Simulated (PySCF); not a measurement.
# SnH3 (SMILES [SnH3]): U-r2SCAN/SBKJC (core potential)

What is the energy change on altering one bond length of SnH3 at U-r2SCAN/SBKJC (core potential)? The job is set up through a Python script.

The calculation is run with PySCF 2.14.0.

6 further runs of the same task are left out: 6 set aside as unsound or not needed.

## 1. Starting point

SnH3: 4 atoms, total charge 0, spin state doublet. SMILES: `[SnH3]`. The coordinates come from a PBE0-D4/def2-TZVP relaxation.

Bond lengths: Sn1–H2 1.715 Å, Sn1–H3 1.715 Å, Sn1–H4 1.715 Å. Angles: H2–Sn1–H3 109.6°, H2–Sn1–H4 109.6°, H3–Sn1–H4 109.6°.

## 2. A single-point energy at U-r2SCAN/SBKJC (core potential)

mol.xyz reads:

```xyz
4

Sn     0.280200    -0.211600    -0.271700
H      1.055200     0.011000     1.241700
H     -1.125000    -1.172200    -0.064000
H     -0.154900     1.312500    -0.926300
```

input.py reads:

```python
from pyscf import gto, dft

mol = gto.M(
    atom='mol.xyz',
    basis='sbkjc',
    spin=1,
    ecp={'Sn': 'sbkjc'},
    max_memory=1860,
    verbose=3,
)

myscf = dft.UKS(mol, xc='r2scan')
myscf.grids.level = 5
myscf.conv_tol = 1e-10
myscf.kernel()
if not myscf.converged:
    myscf = myscf.newton().run(myscf.mo_coeff, myscf.mo_occ)

energy = myscf.e_tot
print('E(%s) = %.9f' % ('R2SCAN', energy))
```

The run is started by

```sh
$ OMP_NUM_THREADS=1 python input.py
```

The program printed:

```text
converged SCF energy = -5.12676753838535  <S^2> = 0.75176549  2S+1 = 2.0017647
E(R2SCAN) = -5.126767538
```

Wall time 2.9 s (1 thread of Arm Neoverse V2, shared host); peak memory 0.18 GiB.

## 3. The distorted shape at the same level

start.xyz reads:

```xyz
4
H3Sn
Sn     0.982822     0.268715    -0.375553
H      1.757822     0.491315     1.137847
H     -1.125000    -1.172200    -0.064000
H      0.547722     1.792815    -1.030153
```

run.py reads:

```python
from pyscf import gto, dft

mol = gto.M(
    atom='start.xyz',
    ecp={'Sn': 'sbkjc'},
    verbose=3,
    basis='sbkjc',
    max_memory=1860,
    spin=1,
)

myscf = dft.UKS(mol)
myscf.xc = 'r2scan'
myscf.grids.level = 5
myscf.conv_tol = 1e-10
myscf.kernel()
if not myscf.converged:
    myscf = myscf.newton().run(myscf.mo_coeff, myscf.mo_occ)

e_final = myscf.e_tot
print('E = %.10f Eh' % e_final)
```

The run is started by

```sh
$ OMP_NUM_THREADS=1 python run.py
```

The program printed:

```text
converged SCF energy = -5.06449972786043  <S^2> = 0.80096901  2S+1 = 2.0503356
E = -5.0644997279 Eh
```

Run time: 3.9 s. Hardware: 1 thread of Arm Neoverse V2, shared host; peak memory 0.19 GiB.

## 4. What came out

At U-r2SCAN/SBKJC (core potential):

```
                                                          quantity        value
                                         first shape: total energy  -5.12677 Eh
                                        first shape: dipole moment       0.02 D
                   first shape: HOMO energy (highest over α and β)     -5.47 eV
                    first shape: LUMO energy (lowest over α and β)     -3.18 eV
                                                 first shape: ⟨S²⟩        0.752
                                     distorted shape: total energy  -5.06450 Eh
                                    distorted shape: dipole moment       1.54 D
               distorted shape: HOMO energy (highest over α and β)     -5.74 eV
                distorted shape: LUMO energy (lowest over α and β)     -3.80 eV
                                             distorted shape: ⟨S²⟩        0.801
energy change with the Sn1–H3 bond stretched from 1.715 to 2.572 Å     1.694 eV
```

In words: With the Sn1–H3 bond stretched from 1.715 to 2.572 Å the energy rises by 1.69 eV (163 kJ/mol). The first shape isn't relaxed at this level, so the change isn't measured from a minimum. Mulliken charges (first shape) run from -0.07 on H2 to +0.22 on Sn1. Mulliken charges (distorted shape) run from -0.09 on H2 to +0.23 on Sn1.
